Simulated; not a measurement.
**MgH2: a trial structure relaxed**

Where does this trial cell of MgH2 go when cell and atoms are let free?

Method: DFT PBE, scalar-relativistic, plane waves, PAW.

## (1) The system as given

The structure is orthorhombic, space group Cmmm (No. 65). Conventional cell: a = 5.229 Å, b = 12.081 Å, c = 4.632 Å, α = 90.00°, β = 90.00°, γ = 90.00°. Around Mg (site symmetry m2m) lie 4 H at 1.51 to 1.57 Å. Around Mg (site symmetry mmm) lie 4 H at 1.72 Å. Around H (site symmetry 2/m) lie 2 Mg at 1.57 Å. H (site symmetry m) has 2 Mg at 1.51 to 1.72 Å as nearest neighbours.

Structure file:

```cif
data_structure
_symmetry_space_group_name_H-M 'Cmmm'
_symmetry_Int_Tables_number 65
_cell_length_a 5.2285
_cell_length_b 12.0806
_cell_length_c 4.6320
_cell_angle_alpha 90.000
_cell_angle_beta 90.000
_cell_angle_gamma 90.000
_cell_volume 292.58
loop_
_atom_site_label
_atom_site_type_symbol
_atom_site_symmetry_multiplicity
_atom_site_Wyckoff_symbol
_atom_site_fract_x
_atom_site_fract_y
_atom_site_fract_z
_atom_site_occupancy
Mg1 Mg 4 j 0.00000 0.32195 0.50000 1
Mg2 Mg 2 b 0.50000 0.00000 0.00000 1
H1 H 4 f 0.25000 0.25000 0.50000 1
H2 H 8 n 0.00000 0.42547 0.31542 1
```

The cell is invented: 4-connected net, bridging atoms on its edges, bridges bent (Cmmm, No. 65). Its size is a rough estimate.

## (2) The guess as it stands, on a coarse mesh

File input.yaml:

```yaml
crystal:
  lattice:
    - [2.61425611, -6.04027768, 0.0]
    - [2.61425611, 6.04027768, 0.0]
    - [0.0, 0.0, 4.63204942]
  atoms:
    - { symbol: Mg, position: [0.67804846, 0.32195154, 0.5] }
    - { symbol: Mg, position: [0.32195154, 0.67804846, 0.5] }
    - { symbol: Mg, position: [0.5, 0.5, 0.0] }
    - { symbol: H, position: [0.0, 0.5, 0.5] }
    - { symbol: H, position: [0.5, 0.0, 0.5] }
    - { symbol: H, position: [0.57452874, 0.42547126, 0.31542316] }
    - { symbol: H, position: [0.57452874, 0.42547126, 0.68457684] }
    - { symbol: H, position: [0.42547126, 0.57452874, 0.31542316] }
    - { symbol: H, position: [0.42547126, 0.57452874, 0.68457684] }
basis:
  ecutwfc: 420
kpoints:
  mp_grid: { grid: [4, 4, 4] }
hamiltonian:
  xc: pbe
scf:
  occupations: { method: gaussian, width: 0.1 }
  lower_state_search: "off"
output:
  forces: true
  stress: true
  eigenvalues: true
```

On the command line:

```sh
$ dft run input.yaml --threads 1 --pin off --max-ram 2560MiB --backend cpu --events-out ev --progress --plain --runs-dir out
```

Output:

```text
[... 33 lines left out ...]
SCF 1 converged in 7 iterations: F = -5862.163462 eV  dr2 = 4.47e-9
SCF converged after 7 iterations
Free energy (F): -5862.163462 eV
Harris-Foulkes:  -5862.163462 eV  (|F-HF|=9.91e-9)
Internal energy: -5862.163462 eV  (E = F + TS)
E sigma→0 (E₀):  -5862.163462 eV
Fermi energy:    1.706221 eV
--- Per-component energies (eV) ---
  E_band       = -1195.985519
  E_kinetic    = 326.460210
  E_local      = -6402.029697  (includes V_loc(G=0)·N_el)
  E_nonlocal   = 296.950123
  E_hartree    = 2424.901157
  E_xc         = -147.392427
  E_vxc        = -190.176271  (∫ρ·V_xc dr)
  E_paw        = -875.537342  (= ΣΔE_a)
  E_vpaw       = -76.984471  (= ΣTr[D̂ρ^β])
  E_aug_tail   = -0.008448  (compensation charges beyond the density's cutoff)
  E_ewald      = -1485.507039
  E_smearing   = -0.000000  (= −TS)
  E_closure    = 0.000000  (closes the sum)
  Σ components = -5862.163462   (vs F -5862.163462, Δ=0.00e0)
--- Forces (eV/Å), atoms counted from 1 ---
  atom   1  Mg     0.00000000    -2.14722326     0.00000000
  atom   2  Mg     0.00000000     2.14722326     0.00000000
  atom   3  Mg    -0.00000000     0.00000000     0.00000000
  atom   4  H      0.00000000    -0.00000000     0.00000000
  atom   5  H      0.00000000    -0.00000000     0.00000000
  atom   6  H      0.00000000     0.84588578    -2.26056633
  atom   7  H      0.00000000     0.84588578     2.26056633
  atom   8  H     -0.00000000    -0.84588578    -2.26056633
  atom   9  H     -0.00000000    -0.84588578     2.26056633
  max |Σ_I F_I| component: 5.42e-20 eV/Å
--- Stress (GPa, compression-positive) ---
       10.704310       0.000000       0.000000
        0.000000      23.612053       0.000000
        0.000000       0.000000      13.453030
  P = ⅓ Tr σ = 15.9231 GPa (159.231 kbar)
--- Band table (eV; the first three rows and the last of 21) ---
  k-point 0: bands = ["-73.9796", "-73.1089", "-73.1068", "-40.8887", "-40.6757", "-40.6480", "-39.8815", "-39.8789", "-39.8676", "-39.8643", "-39.8622", "-39.8540", "-6.3695", "-3.7534", "-2.8161", "-2.1729", "-1.4920", "1.2673", "3.2771", "3.8312", "4.6004", "5.3777", "6.0279", "6.8336", "7.1482", "7.6947"]
  k-point 1: bands = ["-73.9796", "-73.1089", "-73.1068", "-40.8887", "-40.6757", "-40.6481", "-39.8815", "-39.8787", "-39.8676", "-39.8644", "-39.8622", "-39.8540", "-6.0991", "-3.6597", "-2.5722", "-2.4158", "-2.1296", "0.5191", "3.4388", "4.2376", "4.9048", "5.0017", "6.9672", "7.0602", "7.4430", "7.6876"]
  k-point 2: bands = ["-73.9796", "-73.1089", "-73.1068", "-40.8887", "-40.6757", "-40.6483", "-39.8815", "-39.8786", "-39.8677", "-39.8646", "-39.8622", "-39.8540", "-5.7212", "-3.4434", "-3.3987", "-2.2216", "-2.0848", "-0.2268", "2.9873", "5.3551", "5.4189", "5.4859", "5.8378", "6.5527", "6.8792", "7.8694"]
  k-point 20: bands = ["-73.9796", "-73.1089", "-73.1068", "-40.8887", "-40.6757", "-40.6483", "-39.8815", "-39.8785", "-39.8678", "-39.8644", "-39.8623", "-39.8540", "-5.1142", "-4.8065", "-3.2842", "-2.0994", "-1.1494", "-0.7358", "4.2343", "4.7640", "4.8873", "5.3147", "6.4079", "6.8106", "7.4015", "7.5942"]
```

Run time: 4.5 s. Hardware: 1 thread of Arm Neoverse V1, shared host; peak memory 0.37 GiB.

From the probe: pressure 15.9 GPa, largest force 2.41 eV/Å, gap on this mesh 0.88 eV. A cheap, loose relaxation comes first.

## (3) A loose first relaxation

input.yaml, as its differences from that of step 2:

```diff
@@ -28 +28,6 @@
   eigenvalues: true
+relax:
+  adjacent_minimum: "off"
+  f_tol: 0.04
+  max_steps: 70
+  cell: { stress_tol: 0.4 }
```

On the command line:

```sh
$ dft run input.yaml --threads 1 --pin off --max-ram 2560MiB --backend cpu --events-out ev --progress --plain --runs-dir out
```

Output:

```text
Warning: RAYON_NUM_THREADS=1 ignored (pool sized by the plan → 1); use --threads N
Engine: dft, aarch64-unknown-linux-gnu
Pseudopotentials: kind: paw
Pseudopotential: Mg, paw, valence charge 10, recommended cutoff 420 eV (normal), Mg.paw
Pseudopotential: H, paw, valence charge 1, recommended cutoff 420 eV (normal), H.paw
Functional definition: PBE
  parameter kappa = 0.804
  parameter beta = 0.06672455060314922
  exchange = pbe_x(kappa = kappa, mu = beta*pi^2/3)
  correlation = pbe_c(beta = beta)
Crystal: 9 atoms, lattice volume = 146.288 Å³
Basis set: ecut = 420 eV, 2879 PW (Γ), exchange–correlation on 90×90×64 points (8 copies of the dense FFT grid, shifted against one another)
Bands: 27, of which v1, the nominal top of the filled ones, is band 18 counted from 1 (17 counted from 0)
Symmetry: 8 space group operations
Space group: Cmmm (ITA 65), of the structure as read, at distance tolerance 5.3e-5 Å
k-points: 21 of 64
Non-local potential: Mg, projectors of the file, l = 0: 3, l = 1: 2, l = 2: 1
Non-local potential: H, projectors of the file, l = 0: 2, l = 1: 1
PAW form: soft (Blöchl's): semilocal exchange-correlation on the pseudo side does not see the compensation charge
PAW one-centre angular grid: Mg, 110 points (default); XC on 64 Gauss nodes
PAW one-centre angular grid: H, 110 points (default); XC on 64 Gauss nodes
Initial density: superposition of atomic densities (neutral atoms: chi_scale 0, normalization atom), corrected by the library's trained network
Initial wavefunctions: pseudopotential atomic-orbital guess
Functional: x = pbe(κ = 0.804, μ = 0.2195149727645171), c = pbe(β = 0.06672455060314922)
SCF iter   1: F=—  HF=-5862.174328 eV  |F-HF|=—  |Δ(HF+E_count)|=         —  Δρ=4.95e-3  dr2=7.45e-2  ethr=1.77e-3  ⟨swp⟩=6.8  Hψ=2970  notcnv=0  defer=5
preconditioner: auto → Resta (q_TF=auto, 2.160 Å⁻¹)  ε∞=2.4  [insulator: Δε(μ)=1.021 eV  Ē_g=8.899 eV  σ=0.100 eV  W_gap=1.00  n_scr=26 (ndim 8)  ℏωp=10.6 eV  f_vac=0.319  D(μ)=0.00/eV (n_scr^D=0)  ε∞_Penn≈2.4]
SCF iter   2: F=—  HF=-5862.160253 eV  |F-HF|=—  |Δ(HF+E_count)|=   1.41e-2  Δρ=2.43e-3  dr2=2.19e-2  ethr=2.07e-4  ⟨swp⟩=2.0  Hψ=841  notcnv=0  defer=34
SCF iter   3: F=—  HF=-5862.162488 eV  |F-HF|=—  |Δ(HF+E_count)|=   2.23e-3  Δρ=5.82e-4  dr2=1.16e-3  ethr=6.08e-5  ⟨swp⟩=2.0  Hψ=757  notcnv=0  defer=34
SCF iter   4: F=—  HF=-5862.163441 eV  |F-HF|=—  |Δ(HF+E_count)|=   9.54e-4  Δρ=2.14e-4  dr2=7.81e-5  ethr=3.22e-6  ⟨swp⟩=2.0  Hψ=837  notcnv=0  defer=34
SCF iter   5: F=—  HF=-5862.163455 eV  |F-HF|=—  |Δ(HF+E_count)|=   1.37e-5  Δρ=4.80e-5  dr2=7.14e-6  ethr=2.17e-7  ⟨swp⟩=2.0  Hψ=889  notcnv=0  defer=47
SCF iter   6: F=—  HF=-5862.163461 eV  |F-HF|=—  |Δ(HF+E_count)|=   6.32e-6  Δρ=9.94e-6  dr2=1.58e-7  ethr=1.98e-8  ⟨swp⟩=2.0  Hψ=635  notcnv=0  defer=48
SCF iter   7: F=-5862.163462 eV  HF=-5862.163462 eV  |F-HF|=9.91e-9  |Δ(HF+E_count)|=   2.65e-7  Δρ=1.44e-6  dr2=4.46e-9  ethr=2.78e-10  ⟨swp⟩=9.8  Hψ=3019  notcnv=0
SCF 1 converged in 7 iterations: F = -5862.163462 eV  dr2 = 4.46e-9
relax step   1: F+E_penalty+E_count = -5862.16346177 eV  Δ(F+E_penalty+E_count) = +0.000e0 eV  max|allowed force component| = 2.261e0 eV/Å  Δτ_max = 0.0000 Å  P = +15.923 GPa  Ω = 146.288 Å³  (7 SCF iters, dr2 threshold 1.00e-7 eV, accepted)
Crystal: 9 atoms, lattice volume = 162.371 Å³
Basis set: ecut = 420 eV, 3123 PW (Γ), exchange–correlation on 90×90×64 points (8 copies of the dense FFT grid, shifted against one another)
Initial density: handed on by an earlier stage of this run
Initial wavefunctions: those handed on with the density
iter 1 solved again at ethr=1.04e-3 eV; its pass at ethr=3.10e-3 eV (dr2=3.75e-1 eV) is discarded
SCF iter   1: F=—  HF=-5864.348967 eV  |F-HF|=—  |Δ(HF+E_count)|=         —  Δρ=1.45e-2  dr2=3.77e-1  ethr=1.04e-3  ⟨swp⟩=1.2  Hψ=3181  notcnv=0
preconditioner: auto → Resta (q_TF=auto, 2.123 Å⁻¹)  ε∞=2.4  [insulator: Δε(μ)=1.553 eV  Ē_g=8.482 eV  σ=0.100 eV  W_gap=1.00  n_scr=26 (ndim 8)  ℏωp=10.1 eV  f_vac=0.384  D(μ)=0.00/eV (n_scr^D=0)  ε∞_Penn≈2.4  vacuum switching on, ρ_ref=5.2e-3 e/Å³]
SCF iter   2: F=—  HF=-5864.261871 eV  |F-HF|=—  |Δ(HF+E_count)|=   8.71e-2  Δρ=6.33e-3  dr2=7.22e-2  ethr=1.04e-3  ⟨swp⟩=2.0  Hψ=823  notcnv=0
SCF iter   3: F=—  HF=-5864.245846 eV  |F-HF|=—  |Δ(HF+E_count)|=   1.60e-2  Δρ=9.14e-4  dr2=1.87e-3  ethr=2.01e-4  ⟨swp⟩=2.0  Hψ=880  notcnv=0
SCF iter   4: F=—  HF=-5864.246047 eV  |F-HF|=—  |Δ(HF+E_count)|=   2.02e-4  Δρ=1.37e-4  dr2=6.14e-5  ethr=5.20e-6  ⟨swp⟩=2.0  Hψ=761  notcnv=0  defer=1
SCF iter   5: F=—  HF=-5864.246119 eV  |F-HF|=—  |Δ(HF+E_count)|=   7.18e-5  Δρ=3.85e-5  dr2=1.40e-6  ethr=1.71e-7  ⟨swp⟩=2.0  Hψ=873  notcnv=0  defer=1
SCF iter   6: F=-5864.246120 eV  HF=-5864.246120 eV  |F-HF|=1.57e-7  |Δ(HF+E_count)|=   1.08e-6  Δρ=1.05e-5  dr2=1.31e-7  ethr=2.50e-9  ⟨swp⟩=6.8  Hψ=2619  notcnv=0
SCF 2 converged in 6 iterations: F = -5864.246120 eV  dr2 = 1.31e-7
relax step   2: F+E_penalty+E_count = -5864.24612041 eV  Δ(F+E_penalty+E_count) = -2.083e0 eV  max|allowed force component| = 1.278e0 eV/Å  Δτ_max = 0.1240 Å  P = +9.934 GPa  Ω = 162.371 Å³  energy of the carried Pulay correction = -8.983e-3 eV  (6 SCF iters, dr2 threshold 9.00e-7 eV, accepted)
Crystal: 9 atoms, lattice volume = 181.563 Å³
Basis set: ecut = 420 eV, 3579 PW (Γ), exchange–correlation on 90×90×64 points (8 copies of the dense FFT grid, shifted against one another)
iter 1 solved again at ethr=1.30e-3 eV; its pass at ethr=3.10e-3 eV (dr2=4.67e-1 eV) is discarded
SCF iter   1: F=—  HF=-5865.798587 eV  |F-HF|=—  |Δ(HF+E_count)|=         —  Δρ=1.46e-2  dr2=4.68e-1  ethr=1.30e-3  ⟨swp⟩=1.1  Hψ=3222  notcnv=0
preconditioner: auto → Resta (q_TF=auto, 2.083 Å⁻¹)  ε∞=2.3  [insulator: Δε(μ)=2.255 eV  Ē_g=8.268 eV  σ=0.100 eV  W_gap=1.00  n_scr=26 (ndim 8)  ℏωp=9.5 eV  f_vac=0.410  D(μ)=0.00/eV (n_scr^D=0)  ε∞_Penn≈2.3  vacuum switching on, ρ_ref=5.0e-3 e/Å³]
SCF iter   2: F=—  HF=-5865.685913 eV  |F-HF|=—  |Δ(HF+E_count)|=   1.13e-1  Δρ=6.52e-3  dr2=9.63e-2  ethr=1.30e-3  ⟨swp⟩=2.1  Hψ=814  notcnv=0
SCF iter   3: F=—  HF=-5865.659569 eV  |F-HF|=—  |Δ(HF+E_count)|=   2.63e-2  Δρ=8.34e-4  dr2=1.62e-3  ethr=2.67e-4  ⟨swp⟩=2.1  Hψ=878  notcnv=0
SCF iter   4: F=—  HF=-5865.659940 eV  |F-HF|=—  |Δ(HF+E_count)|=   3.71e-4  Δρ=1.42e-4  dr2=5.46e-5  ethr=4.50e-6  ⟨swp⟩=2.0  Hψ=808  notcnv=0
SCF iter   5: F=—  HF=-5865.660098 eV  |F-HF|=—  |Δ(HF+E_count)|=   1.58e-4  Δρ=3.61e-5  dr2=2.08e-6  ethr=1.52e-7  ⟨swp⟩=2.0  Hψ=937  notcnv=0
SCF iter   6: F=-5865.660101 eV  HF=-5865.660101 eV  |F-HF|=2.17e-7  |Δ(HF+E_count)|=   2.60e-6  Δρ=1.06e-5  dr2=1.20e-7  ethr=2.50e-9  ⟨swp⟩=8.0  Hψ=2447  notcnv=0
SCF 3 converged in 6 iterations: F = -5865.660101 eV  dr2 = 1.20e-7
relax step   3: F+E_penalty+E_count = -5865.66010075 eV  Δ(F+E_penalty+E_count) = -1.414e0 eV  max|allowed force component| = 4.600e-1 eV/Å  Δτ_max = 0.1404 Å  P = +5.302 GPa  Ω = 181.563 Å³  energy of the carried Pulay correction = -1.856e-2 eV  (6 SCF iters, dr2 threshold 9.00e-7 eV, accepted)
[... 11 lines left out ...]
relax step   4: F+E_penalty+E_count = -5866.33321884 eV  Δ(F+E_penalty+E_count) = -6.731e-1 eV  max|allowed force component| = 2.166e-1 eV/Å  Δτ_max = 0.1419 Å  P = +2.113 GPa  Ω = 199.994 Å³  energy of the carried Pulay correction = -2.677e-2 eV  (6 SCF iters, dr2 threshold 9.00e-7 eV, accepted)
[... 11 lines left out ...]
relax step   5: F+E_penalty+E_count = -5866.47378230 eV  Δ(F+E_penalty+E_count) = -1.406e-1 eV  max|allowed force component| = 4.591e-2 eV/Å  Δτ_max = 0.0510 Å  P = +0.285 GPa  Ω = 215.795 Å³  energy of the carried Pulay correction = -3.316e-2 eV  (6 SCF iters, dr2 threshold 9.00e-7 eV, accepted)
[... 11 lines left out ...]
relax step   6: F+E_penalty+E_count = -5866.47798817 eV  Δ(F+E_penalty+E_count) = -4.206e-3 eV  max|allowed force component| = 6.630e-3 eV/Å  Δτ_max = 0.0256 Å  P = -0.021 GPa  Ω = 219.336 Å³  energy of the carried Pulay correction = -3.452e-2 eV  (6 SCF iters, dr2 threshold 1.32e-7 eV, accepted)
[... 11 lines left out ...]
relax step   7: F+E_penalty+E_count = -5866.58804427 eV  Δ(F+E_penalty+E_count) = -1.101e-1 eV  max|allowed force component| = 7.536e-3 eV/Å  Δτ_max = 0.0000 Å  P = +0.379 GPa  Ω = 219.336 Å³  stress off target by 5.25e-1 GPa  SCF on the basis re-selected at this cell (its energy is not comparable with the rows above)  (6 SCF iters)
[... 11 lines left out ...]
relax step   8: F+E_penalty+E_count = -5866.59296654 eV  Δ(F+E_penalty+E_count) = -4.922e-3 eV  max|allowed force component| = 3.514e-3 eV/Å  Δτ_max = 0.0023 Å  P = +0.038 GPa  Ω = 223.834 Å³  energy of the carried Pulay correction = -1.541e-3 eV  (5 SCF iters, dr2 threshold 6.88e-7 eV, accepted)
iter 1 solved again at ethr=6.19e-8 eV; its pass at ethr=3.10e-3 eV (dr2=2.23e-5 eV) is discarded
SCF iter   1: F=—  HF=-5866.593206 eV  |F-HF|=—  |Δ(HF+E_count)|=         —  Δρ=9.59e-5  dr2=1.35e-6  ethr=6.19e-8  ⟨swp⟩=3.3  Hψ=4415  notcnv=0
preconditioner: auto → Resta (q_TF=auto, 2.012 Å⁻¹)  ε∞=2.2  [insulator: Δε(μ)=3.151 eV  Ē_g=7.859 eV  σ=0.100 eV  W_gap=1.00  n_scr=26 (ndim 8)  ℏωp=8.6 eV  f_vac=0.405  D(μ)=0.00/eV (n_scr^D=0)  ε∞_Penn≈2.2]
SCF iter   2: F=—  HF=-5866.594101 eV  |F-HF|=—  |Δ(HF+E_count)|=   8.94e-4  Δρ=4.91e-5  dr2=2.54e-7  ethr=3.76e-9  ⟨swp⟩=3.0  Hψ=800  notcnv=0
SCF iter   3: F=—  HF=-5866.594432 eV  |F-HF|=—  |Δ(HF+E_count)|=   3.32e-4  Δρ=1.75e-5  dr2=1.02e-7  ethr=7.05e-10  ⟨swp⟩=3.0  Hψ=868  notcnv=0
SCF iter   4: F=—  HF=-5866.594505 eV  |F-HF|=—  |Δ(HF+E_count)|=   7.29e-5  Δρ=3.39e-6  dr2=1.36e-8  ethr=2.84e-10  ⟨swp⟩=2.8  Hψ=729  notcnv=0
SCF iter   5: F=-5866.594509 eV  HF=-5866.594509 eV  |F-HF|=3.25e-8  |Δ(HF+E_count)|=   3.51e-6  Δρ=5.26e-7  dr2=1.36e-9  ethr=1.60e-11  ⟨swp⟩=7.1  Hψ=2498  notcnv=0
SCF 9 converged in 5 iterations: F = -5866.594509 eV  dr2 = 1.36e-9
relax step   9: F+E_penalty+E_count = -5866.59450874 eV  Δ(F+E_penalty+E_count) = -1.542e-3 eV  max|allowed force component| = 3.496e-3 eV/Å  Δτ_max = 0.0000 Å  P = +0.038 GPa  Ω = 223.834 Å³  stress off target by 5.25e-2 GPa  SCF on the basis re-selected at this cell (its energy is not comparable with the rows above)  (5 SCF iters)
basis re-selected at this cell: Δ(F+E_penalty+E_count) = -1.542e-3 eV, ΔP = -0.001 GPa vs the last step (what re-selecting the basis moved, of the pressure what is left beyond the Pulay correction that the steps carried, after the strain that the cell walked since its last selection, with what the two solves' SCF thresholds leave and, on support functions, any second-order correction that the steps lacked; it is no measure of the basis error at this ecutwfc). This SCF's stress stands 5.25e-2 GPa from its target on what of the cell is left free (relax.cell.stress_tol is 4.00e-1 GPa) and its largest allowed force component is 3.50e-3 eV/Å (relax.f_tol is 4.00e-2 eV/Å): within both
SCF converged after 5 iterations
Free energy (F): -5866.594509 eV
Harris-Foulkes:  -5866.594509 eV  (|F-HF|=3.25e-8)
Internal energy: -5866.594509 eV  (E = F + TS)
E sigma→0 (E₀):  -5866.594509 eV
Fermi energy:    -0.677500 eV
--- Per-component energies (eV) ---
  E_band       = -1277.134899
  E_kinetic    = 308.246896
  E_local      = -6692.312495  (includes V_loc(G=0)·N_el)
  E_nonlocal   = 294.894685
  E_hartree    = 2539.822889
  E_xc         = -140.083899
  E_vxc        = -180.352745  (∫ρ·V_xc dr)
  E_paw        = -879.983691  (= ΣΔE_a)
  E_vpaw       = -87.247913  (= ΣTr[D̂ρ^β])
  E_aug_tail   = -0.007563  (compensation charges beyond the density's cutoff)
  E_ewald      = -1297.171331
  E_smearing   = -0.000000  (= −TS)
  E_closure    = -0.000000  (closes the sum)
  Σ components = -5866.594509   (vs F -5866.594509, Δ=0.00e0)
--- Forces (eV/Å), atoms counted from 1 ---
  atom   1  Mg     0.00000000     0.00349626    -0.00000000
  atom   2  Mg     0.00000000    -0.00349626     0.00000000
  atom   3  Mg     0.00000000     0.00000000     0.00000000
  atom   4  H     -0.00000000    -0.00000000     0.00000000
  atom   5  H     -0.00000000     0.00000000     0.00000000
  atom   6  H      0.00000000     0.00109733    -0.00276178
  atom   7  H      0.00000000     0.00109733     0.00276178
  atom   8  H      0.00000000    -0.00109733    -0.00276178
  atom   9  H      0.00000000    -0.00109733     0.00276178
  max |Σ_I F_I| component: 4.34e-19 eV/Å
--- Stress (GPa, compression-positive) ---
        0.052461      -0.000000       0.000000
       -0.000000       0.011157       0.000000
        0.000000       0.000000       0.049258
  P = ⅓ Tr σ = 0.0376 GPa (0.376 kbar)
--- Band table (eV; the first three rows and the last of 21) ---
  k-point 0: bands = ["-76.5535", "-75.8852", "-75.8850", "-43.4458", "-43.2404", "-43.2391", "-42.6453", "-42.6412", "-42.6407", "-42.6388", "-42.6362", "-42.6359", "-6.3598", "-4.3696", "-4.3628", "-3.4235", "-3.2663", "-2.2679", "2.1213", "2.2836", "2.8286", "2.9118", "3.5513", "3.7544", "3.9009", "5.2677", "6.0450"]
  k-point 1: bands = ["-76.5535", "-75.8852", "-75.8850", "-43.4458", "-43.2404", "-43.2391", "-42.6453", "-42.6412", "-42.6407", "-42.6388", "-42.6362", "-42.6359", "-6.1459", "-4.6788", "-4.1484", "-3.5217", "-3.2526", "-2.7131", "2.3902", "2.4925", "2.7833", "3.0147", "3.5156", "4.0966", "4.6506", "4.9493", "5.3565"]
  k-point 2: bands = ["-76.5535", "-75.8852", "-75.8850", "-43.4458", "-43.2404", "-43.2391", "-42.6453", "-42.6412", "-42.6407", "-42.6388", "-42.6362", "-42.6359", "-5.7306", "-5.2290", "-3.5766", "-3.5544", "-3.4794", "-3.2388", "2.0435", "2.9763", "3.2035", "3.2307", "3.5542", "4.0730", "4.6762", "4.6810", "5.6578"]
  k-point 20: bands = ["-76.5535", "-75.8852", "-75.8850", "-43.4458", "-43.2404", "-43.2391", "-42.6453", "-42.6412", "-42.6407", "-42.6388", "-42.6362", "-42.6359", "-5.4800", "-5.1697", "-4.6316", "-3.7144", "-3.2468", "-2.4548", "2.6381", "2.7443", "2.8302", "2.8909", "3.6722", "4.4982", "4.8084", "5.2886", "5.7164"]
--- Relaxed structure (7 steps of the walk, 7 accepted, 2 SCFs on fresh bases) ---
  F+E_penalty+E_count = -5866.59450874 eV   max|allowed force component| = 3.496e-3 eV/Å   (the final SCF, on the basis selected at the relaxed cell)
  cell:  # Å, volume = 223.8341 Å³
    - [2.9619664363795697, -6.805007320588064, 0.0]
    - [2.9619664363795697, 6.805007320588064, 0.0]
    - [0.0, 0.0, 5.55248683911322]
  atoms:
    - { symbol: Mg, position: [0.6728611898710865, 0.32713881012891344, 0.5] }
    - { symbol: Mg, position: [0.32713881012891344, 0.6728611898710865, 0.5] }
    - { symbol: Mg, position: [0.5, 0.5, 3.3289291267762313e-19] }
    - { symbol: H, position: [2.7755575615628914e-17, 0.5, 0.5] }
    - { symbol: H, position: [0.5, 2.7755575615628914e-17, 0.5] }
    - { symbol: H, position: [0.5968991713610822, 0.40310082863891783, 0.23212022438860136] }
    - { symbol: H, position: [0.5968991713610822, 0.40310082863891783, 0.7678797756113984] }
    - { symbol: H, position: [0.40310082863891783, 0.5968991713610822, 0.23212022438860136] }
    - { symbol: H, position: [0.40310082863891783, 0.5968991713610822, 0.7678797756113984] }
```

Wall time 47 s (1 thread of Arm Neoverse V1, shared host); peak memory 0.45 GiB.

The steps of the relaxation:

| step | energy from step 1 (eV/cell) | largest force component (eV/Å) | pressure (GPa) | volume (Å³) |
| --- | --- | --- | --- | --- |
| 1 | 0.0000 | 2.2606 | 15.92 | 146.29 |
| 2 | -2.0827 | 1.2784 | 9.93 | 162.37 |
| 3 | -3.4966 | 0.4600 | 5.30 | 181.56 |
| 4 | -4.1698 | 0.2166 | 2.11 | 199.99 |
| 5 | -4.3103 | 0.0459 | 0.28 | 215.79 |
| 6 | -4.3145 | 0.0066 | -0.02 | 219.34 |
| 7 | -4.4246 | 0.0075 | 0.38 | 219.34 |
| 8 | -4.4295 | 0.0035 | 0.04 | 223.83 |
| 9 | -4.4310 | 0.0035 | 0.04 | 223.83 |

Step 1 is the start. Steps 7, 9 each repeat the geometry before them on a plane-wave basis chosen anew, so the energy can jump there without any move.

Lengths and angles in the start's conventional setting:

|  | before | after | change |
| --- | --- | --- | --- |
| a (Å) | 5.229 | 5.924 | +13.3 % |
| b (Å) | 12.081 | 13.610 | +12.7 % |
| c (Å) | 4.632 | 5.552 | +19.9 % |
| volume (Å³/atom) | 16.25 | 24.87 | +53.0 % |
| shortest distance (Å) | 1.515 | 1.811 | +19.6 % |
| space group (0.01 Å) | Cmmm | Cmmm | same |

The run keeps the 8 symmetry operations of the start, so it could not have lowered the symmetry.

[end of part 1 of 2]
